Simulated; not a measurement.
**Ge4As: one candidate of a structure search**

Aim: relax a trial structure of Ge4As and see where it ends.

Computed with an electronic-structure code (DFT PBE, scalar-relativistic, plane waves, PAW, unless a step's input says otherwise).

**1. The structure to begin with**

Symmetry: I4/mmm, No. 139, tetragonal system. Conventional cell: a = 4.797 Å, b = 4.797 Å, c = 9.546 Å, α = 90.00°, β = 90.00°, γ = 90.00°. Ge (site symmetry mmm) is surrounded by 2 As at 2.40 Å. Ge (site symmetry 4mm) has 1 As at 2.17 Å as nearest neighbours. As (site symmetry 4/mmm) is surrounded by 6 Ge at 2.17 to 2.40 Å.

As a file:

```cif
data_structure
_symmetry_space_group_name_H-M 'P 1'
_symmetry_Int_Tables_number 1
_cell_length_a 5.8554
_cell_length_b 5.8554
_cell_length_c 5.8554
_cell_angle_alpha 131.642
_cell_angle_beta 131.642
_cell_angle_gamma 70.795
_cell_volume 109.82
loop_
_atom_site_label
_atom_site_type_symbol
_atom_site_fract_x
_atom_site_fract_y
_atom_site_fract_z
_atom_site_occupancy
Ge1 Ge 0.50000 0.00000 0.50000 1
Ge2 Ge 0.00000 0.50000 0.50000 1
Ge3 Ge 0.22770 0.22770 0.00000 1
Ge4 Ge 0.77230 0.77230 0.00000 1
As1 As 0.00000 0.00000 0.00000 1
```

Recipe of the guess: species swapped into a database cell of NbF4 (I4/mmm, No. 139), with As on the Nb sites and Ge on the F sites. Lengths come from tabulated atomic sizes and are only a guess.

**2. The guess as it stands, on a coarse mesh**

The input, input.yaml:

```yaml
crystal:
  lattice:
    - [-2.39830171, 2.39830171, 4.77307565]
    - [2.39830171, -2.39830171, 4.77307565]
    - [2.39830171, 2.39830171, -4.77307565]
  atoms:
    - { symbol: Ge, position: [0.5, 0.0, 0.5] }
    - { symbol: Ge, position: [0.0, 0.5, 0.5] }
    - { symbol: Ge, position: [0.2277, 0.2277, 0.0] }
    - { symbol: Ge, position: [0.7723, 0.7723, 0.0] }
    - { symbol: As, position: [0.0, 0.0, 0.0] }
basis:
  ecutwfc: 420
kpoints:
  mp_grid: { grid: [6, 6, 6] }
hamiltonian:
  xc: pbe
scf:
  occupations: { method: gaussian, width: 0.1 }
  lower_state_search: "off"
output:
  forces: true
  stress: true
  eigenvalues: true
```

The run is started by

```console
> dft run input.yaml --threads 1 --pin off --max-ram 2560MiB --backend cpu --events-out ev --progress --plain --runs-dir out
```

What it wrote (excerpt; [...] marks lines left out):

```text
Warning: RAYON_NUM_THREADS=1 ignored (pool sized by the plan → 1); use --threads N
[...]
Pseudopotentials: kind: paw
Pseudopotential: Ge, paw, valence charge 14, recommended cutoff 420 eV (normal), Ge.paw
Pseudopotential: As, paw, valence charge 15, recommended cutoff 420 eV (normal), As.paw
Functional definition: PBE
[...]
Crystal: 5 atoms, lattice volume = 109.816 Å³
Basis set: ecut = 420 eV, 2107 PW (Γ), exchange–correlation on 80×80×80 points (8 copies of the dense FFT grid, shifted against one another)
Bands: 43, of which v1, the nominal top of the filled ones, is band 36 counted from 1 (35 counted from 0)
Symmetry: 16 space group operations
Space group: I4/mmm (ITA 139), of the structure as read, at distance tolerance 4.8e-5 Å
[...]
SCF converged after 8 iterations
Free energy (F): -22030.611673 eV
[...]
E sigma→0 (E₀):  -22030.605973 eV
Entropy (-TS):   -0.011400 eV (-2.280 meV/atom)
Fermi energy:    9.291110 eV
[...]
--- Forces (eV/Å), atoms counted from 1 ---
  atom   1  Ge     0.00000000     0.00000000     0.00000000
  atom   2  Ge     0.00000000     0.00000000     0.00000000
  atom   3  Ge     0.00000000     0.00000000     5.10397094
  atom   4  Ge    -0.00000000    -0.00000000    -5.10397094
  atom   5  As     0.00000000     0.00000000     0.00000000
[...]
--- Stress (GPa, compression-positive) ---
        8.986094       0.000000       0.000000
        0.000000       8.986094       0.000000
        0.000000       0.000000      25.578674
  P = ⅓ Tr σ = 14.5170 GPa (145.170 kbar)
--- Band table (eV; the first three rows and the last of 30) ---
[...]
```

Run time: 8.6 s. Hardware: 1 thread of Intel Xeon Platinum 8259CL at 2.50GHz (Skylake/Cascade Lake), shared host; peak memory 0.5 GiB.

From the probe: pressure 14.5 GPa, largest force 5.10 eV/Å, gap on this mesh none (metal). A guess like this is first relaxed loosely on the coarse mesh.

**3. Rough relaxation on the coarse mesh**

Changes to input.yaml since step 2:

```diff
@@ -24 +24,6 @@
   eigenvalues: true
+relax:
+  adjacent_minimum: "off"
+  f_tol: 0.04
+  max_steps: 70
+  cell: { stress_tol: 0.4 }
```

The run is started by

```console
> dft run input.yaml --threads 1 --pin off --max-ram 2560MiB --backend cpu --events-out ev --progress --plain --runs-dir out
```

What it wrote:

```text
Warning: RAYON_NUM_THREADS=1 ignored (pool sized by the plan → 1); use --threads N
Engine: dft, x86_64-unknown-linux-gnu
[... 4 set-up lines as earlier in the session ...]
  parameter kappa = 0.804
  parameter beta = 0.06672455060314922
  exchange = pbe_x(kappa = kappa, mu = beta*pi^2/3)
  correlation = pbe_c(beta = beta)
Crystal: 5 atoms, lattice volume = 109.816 Å³
Basis set: ecut = 420 eV, 2107 PW (Γ), exchange–correlation on 80×80×80 points (8 copies of the dense FFT grid, shifted against one another)
Bands: 43, of which v1, the nominal top of the filled ones, is band 36 counted from 1 (35 counted from 0)
[... 2 set-up lines as earlier in the session ...]
k-points: 30 of 216
Non-local potential: Ge, projectors of the file, l = 0: 2, l = 1: 2, l = 2: 3, l = 3: 1
Non-local potential: As, projectors of the file, l = 0: 2, l = 1: 2, l = 2: 3, l = 3: 1
PAW form: soft (Blöchl's): semilocal exchange-correlation on the pseudo side does not see the compensation charge
PAW one-centre angular grid: Ge, 590 points (default); XC on 64 Gauss nodes
PAW one-centre angular grid: As, 590 points (default); XC on 64 Gauss nodes
Initial density: superposition of atomic densities (neutral atoms: chi_scale 0, normalization atom), corrected by the library's trained network
Initial wavefunctions: pseudopotential atomic-orbital guess
Functional: x = pbe(κ = 0.804, μ = 0.2195149727645171), c = pbe(β = 0.06672455060314922)
SCF iter   1: F=—  HF=-22030.614549 eV  |F-HF|=—  |Δ(HF+E_count)|=         —  Δρ=3.16e-3  dr2=1.78e-2  ethr=1.77e-3  ⟨swp⟩=6.4  Hψ=4617  notcnv=0
preconditioner: auto → Kerker (q_TF=auto, 2.537 Å⁻¹)  [metal: Δε(μ)=0.083 eV  Ē_g=20.956 eV  σ=0.100 eV  W_gap=0.43  n_scr=30 (ndim 8)  ℏωp=27.7 eV  f_vac=0.000  D(μ)=2.16/eV (n_scr^D=14)]
SCF iter   2: F=—  HF=-22030.613100 eV  |F-HF|=—  |Δ(HF+E_count)|=   1.45e-3  Δρ=2.08e-3  dr2=7.83e-3  ethr=2.50e-5  ⟨swp⟩=2.0  Hψ=1676  notcnv=0
SCF iter   3: F=—  HF=-22030.611780 eV  |F-HF|=—  |Δ(HF+E_count)|=   1.32e-3  Δρ=4.63e-4  dr2=4.07e-4  ethr=1.10e-5  ⟨swp⟩=2.0  Hψ=1515  notcnv=0
SCF iter   4: F=—  HF=-22030.611685 eV  |F-HF|=—  |Δ(HF+E_count)|=   9.52e-5  Δρ=2.64e-4  dr2=1.21e-4  ethr=5.73e-7  ⟨swp⟩=2.0  Hψ=2286  notcnv=0
SCF iter   5: F=—  HF=-22030.611676 eV  |F-HF|=—  |Δ(HF+E_count)|=   8.62e-6  Δρ=1.01e-4  dr2=2.20e-5  ethr=1.70e-7  ⟨swp⟩=2.0  Hψ=2109  notcnv=0
SCF iter   6: F=—  HF=-22030.611672 eV  |F-HF|=—  |Δ(HF+E_count)|=   3.75e-6  Δρ=3.88e-5  dr2=2.38e-6  ethr=3.09e-8  ⟨swp⟩=3.0  Hψ=2198  notcnv=0
SCF iter   7: F=—  HF=-22030.611673 eV  |F-HF|=—  |Δ(HF+E_count)|=   6.76e-7  Δρ=1.59e-5  dr2=4.38e-7  ethr=3.36e-9  ⟨swp⟩=2.0  Hψ=2307  notcnv=0
SCF iter   8: F=-22030.611673 eV  HF=-22030.611673 eV  |F-HF|=1.28e-8  |Δ(HF+E_count)|=   2.43e-7  Δρ=6.47e-6  dr2=5.52e-8  ethr=1.41e-10  ⟨swp⟩=8.1  Hψ=5430  notcnv=0
SCF 1 converged in 8 iterations: F = -22030.611673 eV  dr2 = 5.52e-8
relax step   1: F+E_penalty+E_count = -22030.61167290 eV  Δ(F+E_penalty+E_count) = +0.000e0 eV  max|allowed force component| = 5.104e0 eV/Å  Δτ_max = 0.0000 Å  P = +14.517 GPa  Ω = 109.816 Å³  (8 SCF iters, dr2 threshold 1.00e-7 eV, accepted)
Crystal: 5 atoms, lattice volume = 115.256 Å³
Basis set: ecut = 420 eV, 2221 PW (Γ), exchange–correlation on 80×80×80 points (8 copies of the dense FFT grid, shifted against one another)
Initial density: handed on by an earlier stage of this run
Initial wavefunctions: those handed on with the density
iter 1 solved again at ethr=7.61e-5 eV; its pass at ethr=3.10e-3 eV (dr2=5.40e-2 eV) is discarded
SCF iter   1: F=—  HF=-22032.222082 eV  |F-HF|=—  |Δ(HF+E_count)|=         —  Δρ=6.90e-3  dr2=5.39e-2  ethr=7.61e-5  ⟨swp⟩=1.3  Hψ=5920  notcnv=0
preconditioner: auto → Kerker (q_TF=auto, 2.517 Å⁻¹)  [metal: Δε(μ)=0.099 eV  Ē_g=20.730 eV  σ=0.100 eV  W_gap=0.44  n_scr=30 (ndim 8)  ℏωp=27.0 eV  f_vac=0.000  D(μ)=2.34/eV (n_scr^D=14)]
SCF iter   2: F=—  HF=-22032.218067 eV  |F-HF|=—  |Δ(HF+E_count)|=   4.02e-3  Δρ=4.15e-3  dr2=1.91e-2  ethr=7.59e-5  ⟨swp⟩=1.0  Hψ=1290  notcnv=0
SCF iter   3: F=—  HF=-22032.216652 eV  |F-HF|=—  |Δ(HF+E_count)|=   1.41e-3  Δρ=8.34e-4  dr2=1.19e-3  ethr=2.69e-5  ⟨swp⟩=2.0  Hψ=2333  notcnv=0
SCF iter   4: F=—  HF=-22032.215779 eV  |F-HF|=—  |Δ(HF+E_count)|=   8.73e-4  Δρ=3.98e-4  dr2=2.75e-4  ethr=1.68e-6  ⟨swp⟩=2.0  Hψ=2353  notcnv=0
SCF iter   5: F=—  HF=-22032.215782 eV  |F-HF|=—  |Δ(HF+E_count)|=   2.24e-6  Δρ=9.44e-5  dr2=1.72e-5  ethr=3.88e-7  ⟨swp⟩=2.0  Hψ=2356  notcnv=0
SCF iter   6: F=—  HF=-22032.215779 eV  |F-HF|=—  |Δ(HF+E_count)|=   2.82e-6  Δρ=5.21e-5  dr2=3.65e-6  ethr=2.43e-8  ⟨swp⟩=2.0  Hψ=2349  notcnv=0
SCF iter   7: F=—  HF=-22032.215776 eV  |F-HF|=—  |Δ(HF+E_count)|=   2.89e-6  Δρ=2.14e-5  dr2=7.07e-7  ethr=5.14e-9  ⟨swp⟩=2.0  Hψ=2356  notcnv=0
SCF iter   8: F=-22032.215776 eV  HF=-22032.215776 eV  |F-HF|=1.95e-8  |Δ(HF+E_count)|=   8.44e-8  Δρ=7.37e-6  dr2=9.43e-8  ethr=7.04e-10  ⟨swp⟩=4.5  Hψ=4709  notcnv=0
SCF 2 converged in 8 iterations: F = -22032.215776 eV  dr2 = 9.43e-8
relax step   2: F+E_penalty+E_count = -22032.21577599 eV  Δ(F+E_penalty+E_count) = -1.604e0 eV  max|allowed force component| = 2.289e0 eV/Å  Δτ_max = 0.1918 Å  P = +4.835 GPa  Ω = 115.256 Å³  energy of the carried Pulay correction = -9.670e-4 eV  (8 SCF iters, dr2 threshold 5.00e-7 eV, accepted)
Crystal: 5 atoms, lattice volume = 114.247 Å³
Basis set: ecut = 420 eV, 2275 PW (Γ), exchange–correlation on 80×80×80 points (8 copies of the dense FFT grid, shifted against one another)
iter 1 solved again at ethr=3.27e-5 eV; its pass at ethr=3.10e-3 eV (dr2=2.32e-2 eV) is discarded
SCF iter   1: F=—  HF=-22032.895000 eV  |F-HF|=—  |Δ(HF+E_count)|=         —  Δρ=4.96e-3  dr2=2.31e-2  ethr=3.27e-5  ⟨swp⟩=1.4  Hψ=6720  notcnv=0
preconditioner: auto → Kerker (q_TF=auto, 2.520 Å⁻¹)  [metal: Δε(μ)=0.092 eV  Ē_g=20.723 eV  σ=0.100 eV  W_gap=0.46  n_scr=30 (ndim 8)  ℏωp=27.1 eV  f_vac=0.000  D(μ)=2.26/eV (n_scr^D=14)]
SCF iter   2: F=—  HF=-22032.894106 eV  |F-HF|=—  |Δ(HF+E_count)|=   8.94e-4  Δρ=3.02e-3  dr2=8.80e-3  ethr=3.25e-5  ⟨swp⟩=1.0  Hψ=1290  notcnv=0
SCF iter   3: F=—  HF=-22032.894081 eV  |F-HF|=—  |Δ(HF+E_count)|=   2.51e-5  Δρ=5.21e-4  dr2=4.06e-4  ethr=1.24e-5  ⟨swp⟩=2.0  Hψ=2333  notcnv=0
SCF iter   4: F=—  HF=-22032.893841 eV  |F-HF|=—  |Δ(HF+E_count)|=   2.41e-4  Δρ=2.77e-4  dr2=1.13e-4  ethr=5.72e-7  ⟨swp⟩=2.0  Hψ=2354  notcnv=0
SCF iter   5: F=—  HF=-22032.893837 eV  |F-HF|=—  |Δ(HF+E_count)|=   4.19e-6  Δρ=6.03e-5  dr2=8.50e-6  ethr=1.59e-7  ⟨swp⟩=2.0  Hψ=1646  notcnv=0
SCF iter   6: F=—  HF=-22032.893835 eV  |F-HF|=—  |Δ(HF+E_count)|=   1.35e-6  Δρ=3.33e-5  dr2=1.70e-6  ethr=1.20e-8  ⟨swp⟩=2.0  Hψ=2347  notcnv=0
SCF iter   7: F=-22032.893834 eV  HF=-22032.893834 eV  |F-HF|=2.04e-7  |Δ(HF+E_count)|=   9.01e-7  Δρ=1.60e-5  dr2=4.59e-7  ethr=7.04e-10  ⟨swp⟩=6.1  Hψ=5564  notcnv=0
SCF 3 converged in 7 iterations: F = -22032.893834 eV  dr2 = 4.59e-7
relax step   3: F+E_penalty+E_count = -22032.89383409 eV  Δ(F+E_penalty+E_count) = -6.781e-1 eV  max|allowed force component| = 1.448e0 eV/Å  Δτ_max = 0.1945 Å  P = +1.738 GPa  Ω = 114.247 Å³  energy of the carried Pulay correction = -7.911e-4 eV  (7 SCF iters, dr2 threshold 5.00e-7 eV, accepted)
[... 13 lines left out ...]
relax step   4: F+E_penalty+E_count = -22033.41951779 eV  Δ(F+E_penalty+E_count) = -5.257e-1 eV  max|allowed force component| = 1.113e0 eV/Å  Δτ_max = 0.1978 Å  P = -0.005 GPa  Ω = 111.748 Å³  energy of the carried Pulay correction = -3.488e-4 eV  (8 SCF iters, dr2 threshold 5.00e-7 eV, accepted)
[... 13 lines left out ...]
relax step   5: F+E_penalty+E_count = -22033.89552845 eV  Δ(F+E_penalty+E_count) = -4.760e-1 eV  max|allowed force component| = 7.857e-1 eV/Å  Δτ_max = 0.1948 Å  P = -0.038 GPa  Ω = 108.143 Å³  energy of the carried Pulay correction = +3.072e-4 eV  (8 SCF iters, dr2 threshold 5.00e-7 eV, accepted)
[... 13 lines left out ...]
relax step   6: F+E_penalty+E_count = -22034.08526151 eV  Δ(F+E_penalty+E_count) = -1.897e-1 eV  max|allowed force component| = 4.005e-3 eV/Å  Δτ_max = 0.1964 Å  P = +1.455 GPa  Ω = 104.774 Å³  energy of the carried Pulay correction = +9.401e-4 eV  (7 SCF iters, dr2 threshold 5.00e-7 eV, accepted)
[... 10 lines left out ...]
relax step   7: F+E_penalty+E_count = -22034.09738698 eV  Δ(F+E_penalty+E_count) = -1.213e-2 eV  max|allowed force component| = 6.792e-2 eV/Å  Δτ_max = 0.0151 Å  P = +0.905 GPa  Ω = 105.728 Å³  energy of the carried Pulay correction = +7.588e-4 eV  (5 SCF iters, dr2 threshold 5.00e-7 eV, accepted)
[... 10 lines left out ...]
relax step   8: F+E_penalty+E_count = -22034.10458479 eV  Δ(F+E_penalty+E_count) = -7.198e-3 eV  max|allowed force component| = 2.028e-2 eV/Å  Δτ_max = 0.0038 Å  P = -0.246 GPa  Ω = 107.727 Å³  energy of the carried Pulay correction = +3.841e-4 eV  (5 SCF iters, dr2 threshold 5.00e-7 eV, accepted)
[... 9 lines left out ...]
relax step   9: F+E_penalty+E_count = -22034.10590395 eV  Δ(F+E_penalty+E_count) = -1.319e-3 eV  max|allowed force component| = 9.203e-3 eV/Å  Δτ_max = 0.0015 Å  P = -0.063 GPa  Ω = 107.399 Å³  energy of the carried Pulay correction = +4.453e-4 eV  (4 SCF iters, dr2 threshold 5.00e-7 eV, accepted)
Initial wavefunctions: pseudopotential atomic-orbital guess (no wavefunctions were taken with the density)
iter 1 solved again at ethr=2.84e-7 eV; its pass at ethr=3.10e-3 eV (dr2=2.02e-4 eV) is discarded
SCF iter   1: F=—  HF=-22034.073311 eV  |F-HF|=—  |Δ(HF+E_count)|=         —  Δρ=2.27e-3  dr2=1.44e-4  ethr=2.84e-7  ⟨swp⟩=2.3  Hψ=7232  notcnv=0
preconditioner: auto → Kerker (q_TF=auto, 2.546 Å⁻¹)  [metal: Δε(μ)=0.099 eV  Ē_g=20.996 eV  σ=0.100 eV  W_gap=0.46  n_scr=26 (ndim 8)  ℏωp=28.0 eV  f_vac=0.000  D(μ)=2.02/eV (n_scr^D=14)]
SCF iter   2: F=—  HF=-22034.099839 eV  |F-HF|=—  |Δ(HF+E_count)|=   2.65e-2  Δρ=1.15e-3  dr2=3.38e-5  ethr=2.03e-7  ⟨swp⟩=2.1  Hψ=1694  notcnv=0
SCF iter   3: F=—  HF=-22034.108347 eV  |F-HF|=—  |Δ(HF+E_count)|=   8.51e-3  Δρ=1.77e-4  dr2=1.09e-6  ethr=4.76e-8  ⟨swp⟩=2.9  Hψ=2213  notcnv=0
SCF iter   4: F=—  HF=-22034.108546 eV  |F-HF|=—  |Δ(HF+E_count)|=   1.99e-4  Δρ=1.53e-5  dr2=2.41e-7  ethr=1.54e-9  ⟨swp⟩=2.0  Hψ=2342  notcnv=0
SCF iter   5: F=—  HF=-22034.108546 eV  |F-HF|=—  |Δ(HF+E_count)|=   5.43e-7  Δρ=5.56e-6  dr2=7.08e-8  ethr=3.39e-10  ⟨swp⟩=2.0  Hψ=2204  notcnv=0
SCF iter   6: F=—  HF=-22034.108546 eV  |F-HF|=—  |Δ(HF+E_count)|=   1.20e-8  Δρ=2.76e-6  dr2=1.86e-8  ethr=9.97e-11  ⟨swp⟩=2.1  Hψ=2365  notcnv=0
SCF iter   7: F=—  HF=-22034.108546 eV  |F-HF|=—  |Δ(HF+E_count)|=   2.90e-9  Δρ=1.70e-6  dr2=6.58e-9  ethr=2.62e-11  ⟨swp⟩=1.2  Hψ=1509  notcnv=0
SCF iter   8: F=-22034.108546 eV  HF=-22034.108546 eV  |F-HF|=3.64e-12  |Δ(HF+E_count)|=  5.89e-10  Δρ=2.53e-7  dr2=1.07e-10  ethr=4.51e-12  ⟨swp⟩=4.0  Hψ=3876  notcnv=0
SCF 10 converged in 8 iterations: F = -22034.108546 eV  dr2 = 1.07e-10
relax step  10: F+E_penalty+E_count = -22034.10854646 eV  Δ(F+E_penalty+E_count) = -2.643e-3 eV  max|allowed force component| = 9.236e-3 eV/Å  Δτ_max = 0.0000 Å  P = +0.009 GPa  Ω = 107.399 Å³  stress off target by 1.83e-1 GPa  SCF on the basis re-selected at this cell (its energy is not comparable with the rows above)  (8 SCF iters)
basis re-selected at this cell: Δ(F+E_penalty+E_count) = -2.643e-3 eV, ΔP = +0.073 GPa vs the last step (what re-selecting the basis moved, of the pressure what is left beyond the Pulay correction that the steps carried, after the strain that the cell walked since its last selection, with what the two solves' SCF thresholds leave and, on support functions, any second-order correction that the steps lacked; it is no measure of the basis error at this ecutwfc). This SCF's stress stands 1.83e-1 GPa from its target on what of the cell is left free (relax.cell.stress_tol is 4.00e-1 GPa) and its largest allowed force component is 9.24e-3 eV/Å (relax.f_tol is 4.00e-2 eV/Å): within both
SCF converged after 8 iterations
Free energy (F): -22034.108546 eV
Harris-Foulkes:  -22034.108546 eV  (|F-HF|=3.64e-12)
Internal energy: -22034.098452 eV  (E = F + TS)
E sigma→0 (E₀):  -22034.103499 eV
Entropy (-TS):   -0.010094 eV (-2.019 meV/atom)
Fermi energy:    9.427215 eV
--- Per-component energies (eV) ---
  E_band       = -792.395685
  E_kinetic    = 541.819565
  E_local      = -10970.118378  (includes V_loc(G=0)·N_el)
  E_nonlocal   = 990.985394
  E_hartree    = 4987.650658
  E_xc         = -379.916638
  E_vxc        = -335.097175  (∫ρ·V_xc dr)
  E_paw        = -9901.399440  (= ΣΔE_a)
  E_vpaw       = -995.287787  (= ΣTr[D̂ρ^β])
  E_aug_tail   = 0.001303  (compensation charges beyond the density's cutoff)
  E_ewald      = -7303.120917
  E_smearing   = -0.010094  (= −TS)
  E_closure    = 0.000000  (closes the sum)
  Σ components = -22034.108546   (vs F -22034.108546, Δ=0.00e0)
--- Forces (eV/Å), atoms counted from 1 ---
  atom   1  Ge     0.00000000     0.00000000    -0.00000000
  atom   2  Ge     0.00000000    -0.00000000    -0.00000000
  atom   3  Ge    -0.00000000     0.00000000    -0.00923581
  atom   4  Ge     0.00000000     0.00000000     0.00923581
  atom   5  As     0.00000000     0.00000000    -0.00000000
  max |Σ_I F_I| component: 3.43e-29 eV/Å
--- Stress (GPa, compression-positive) ---
        0.105337       0.000000       0.000000
        0.000000       0.105337      -0.000000
        0.000000      -0.000000      -0.182964
  P = ⅓ Tr σ = 0.0092 GPa (0.092 kbar)
--- Band table (eV; the first three rows and the last of 30) ---
  k-point 0: bands = ["-26.6462", "-26.6420", "-26.6341", "-26.6341", "-26.6287", "-15.3032", "-15.2806", "-15.2672", "-15.2650", "-15.2546", "-15.2546", "-15.2507", "-15.2507", "-15.2368", "-15.2368", "-15.2305", "-15.2294", "-15.2246", "-15.2168", "-15.2158", "-15.2025", "-15.1997", "-15.1895", "-15.1895", "-15.1833", "-4.0112", "0.8281", "2.4573", "2.6853", "4.5067", "4.5067", "4.7672", "6.1592", "7.6048", "7.6048", "8.3924", "8.5214", "8.5214", "8.7629", "13.1347", "14.1800", "16.1384", "16.1384"]
  k-point 1: bands = ["-26.6461", "-26.6417", "-26.6341", "-26.6341", "-26.6287", "-15.3009", "-15.2836", "-15.2786", "-15.2657", "-15.2601", "-15.2533", "-15.2532", "-15.2517", "-15.2409", "-15.2362", "-15.2280", "-15.2187", "-15.2182", "-15.2146", "-15.2137", "-15.2053", "-15.2040", "-15.1863", "-15.1855", "-15.1828", "-3.7636", "0.3716", "1.6734", "2.4336", "3.4955", "5.6997", "5.8380", "6.4051", "7.0890", "7.1482", "7.9901", "9.2956", "9.5689", "10.7467", "13.2477", "14.4639", "14.6943", "14.9313"]
  k-point 2: bands = ["-26.6459", "-26.6411", "-26.6341", "-26.6341", "-26.6286", "-15.2966", "-15.2935", "-15.2898", "-15.2798", "-15.2566", "-15.2554", "-15.2512", "-15.2474", "-15.2411", "-15.2348", "-15.2264", "-15.2217", "-15.2157", "-15.2134", "-15.2121", "-15.2093", "-15.1940", "-15.1906", "-15.1820", "-15.1693", "-3.1149", "-0.1852", "0.8595", "1.4914", "2.0193", "6.1450", "7.1577", "7.4106", "8.0237", "8.1265", "9.3425", "10.3317", "10.5599", "12.3544", "12.5599", "12.5749", "13.2417", "14.0138"]
  k-point 29: bands = ["-26.6462", "-26.6420", "-26.6341", "-26.6341", "-26.6287", "-15.2990", "-15.2810", "-15.2714", "-15.2595", "-15.2587", "-15.2587", "-15.2511", "-15.2511", "-15.2348", "-15.2348", "-15.2315", "-15.2267", "-15.2235", "-15.2210", "-15.2168", "-15.2001", "-15.1996", "-15.1894", "-15.1861", "-15.1861", "-3.2273", "-0.1772", "0.5642", "2.0025", "3.7041", "3.7041", "6.2758", "8.1182", "8.1182", "8.7453", "9.6316", "10.8409", "11.5365", "11.5365", "11.5574", "13.9771", "13.9771", "14.3028"]
--- Relaxed structure (9 steps of the walk, 9 accepted, 1 SCFs on fresh bases) ---
  F+E_penalty+E_count = -22034.10854646 eV   max|allowed force component| = 9.236e-3 eV/Å   (the final SCF, on the basis selected at the relaxed cell)
  cell:  # Å, volume = 107.3985 Å³
    - [-2.570593804175581, 2.570593804175581, 4.063230018909106]
    - [2.570593804175581, -2.570593804175581, 4.063230018909106]
    - [2.570593804175581, 2.570593804175581, -4.063230018909106]
  atoms:
    - { symbol: Ge, position: [0.5, 7.177927014532429e-19, 0.5] }
    - { symbol: Ge, position: [7.177927014532443e-19, 0.5, 0.5] }
    - { symbol: Ge, position: [0.3308807412507608, 0.3308807412507608, 2.741203356866581e-34] }
    - { symbol: Ge, position: [0.6691192587492394, 0.6691192587492394, 1.5042785195393288e-34] }
    - { symbol: As, position: [7.177927014532432e-19, 7.177927014532431e-19, -1.2927830918024343e-34] }
```

It took 88 s on 1 thread of Intel Xeon Platinum 8259CL at 2.50GHz (Skylake/Cascade Lake), shared host; peak memory 0.52 GiB.

Step by step:

| step | energy from step 1 (eV/cell) | largest force component (eV/Å) | pressure (GPa) | volume (Å³) |
| --- | --- | --- | --- | --- |
| 1 | 0.0000 | 5.1040 | 14.52 | 109.82 |
| 2 | -1.6041 | 2.2886 | 4.84 | 115.26 |
| 3 | -2.2822 | 1.4478 | 1.74 | 114.25 |
| 4 | -2.8078 | 1.1131 | 0.00 | 111.75 |
| 5 | -3.2839 | 0.7857 | -0.04 | 108.14 |
| 6 | -3.4736 | 0.0040 | 1.46 | 104.77 |
| 7 | -3.4857 | 0.0679 | 0.91 | 105.73 |
| 8 | -3.4929 | 0.0203 | -0.25 | 107.73 |
| 9 | -3.4942 | 0.0092 | -0.06 | 107.40 |
| 10 | -3.4969 | 0.0092 | 0.01 | 107.40 |

Step 1 is the start. Step 10 repeats the geometry before it on a plane-wave basis chosen anew for that cell, so its energy need not be comparable with the rows above.

Lengths and angles in the start's conventional setting:

|  | before | after | change |
| --- | --- | --- | --- |
| a (Å) | 4.797 | 5.141 | +7.2 % |
| b (Å) | 4.797 | 5.141 | +7.2 % |
| c (Å) | 9.546 | 8.126 | -14.9 % |
| volume (Å³/atom) | 21.96 | 21.48 | -2.2 % |
| shortest distance (Å) | 2.174 | 2.571 | +18.3 % |
| space group (0.01 Å) | I4/mmm | I4/mmm | same |

The run keeps the 16 symmetry operations of the start, so it could not have lowered the symmetry.

[end of part 1 of 3]
